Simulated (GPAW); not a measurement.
Crystal: MgB.

```
Mg B
1.0
     2.89515    0.00000    0.00000
     0.00000    2.89515    0.00000
     0.00000    0.00000    2.89515
Mg B
1 1
Direct
  0.00000 0.00000 0.00000
  0.50000 0.50000 0.50000
```

The cell was built by a generator and needn't be a form met in nature.

* Program: GPAW 26.7.0
* Task: relaxation of cell and atoms
* Functional: RPBE
* Potentials or basis: the program's PAW data sets (release 1.2.1) made for this functional
* Cutoff: 800 eV
* Basis: pw
* k mesh: 9 × 9 × 9
* Occupations: fermi-dirac, width 0.05 eV
* Spin: no spin polarisation

At the start: pressure 2.5 GPa; volume 12.13 Å³/atom.

Q: How do energy, volume and symmetry change on relaxing?

A: Over 3 steps the energy falls by 3.3 meV/atom and the volume is 12.50 Å³/atom (+3.0 %); space group Pm-3m (No. 221, to 0.05 Å).

The path:
```
step  energy change (eV)  largest force (eV/Å)  pressure (GPa)  volume (Å³)
   1              0.0000                0.0000            2.51        24.27
   2             -0.0016                0.0000            2.16        24.37
   3             -0.0067                0.0000            0.03        25.00
```

Final structure:
```yaml
crystal:
  lattice:
    - [2.92384, 0.00000, 0.00000]
    - [0.00000, 2.92384, 0.00000]
    - [0.00000, 0.00000, 2.92384]
  atoms:
    - { symbol: Mg, position: [0.00000, 0.00000, 0.00000] }
    - { symbol: B, position: [0.50000, 0.50000, 0.50000] }
```

Caveat: the real-space grid changes only in steps as the cell moves.

Timing: the RPBE cell relaxation behind this (2 atoms in its input) took 18 s (wall time) on one thread of Arm Neoverse V2. The host was shared with other jobs.
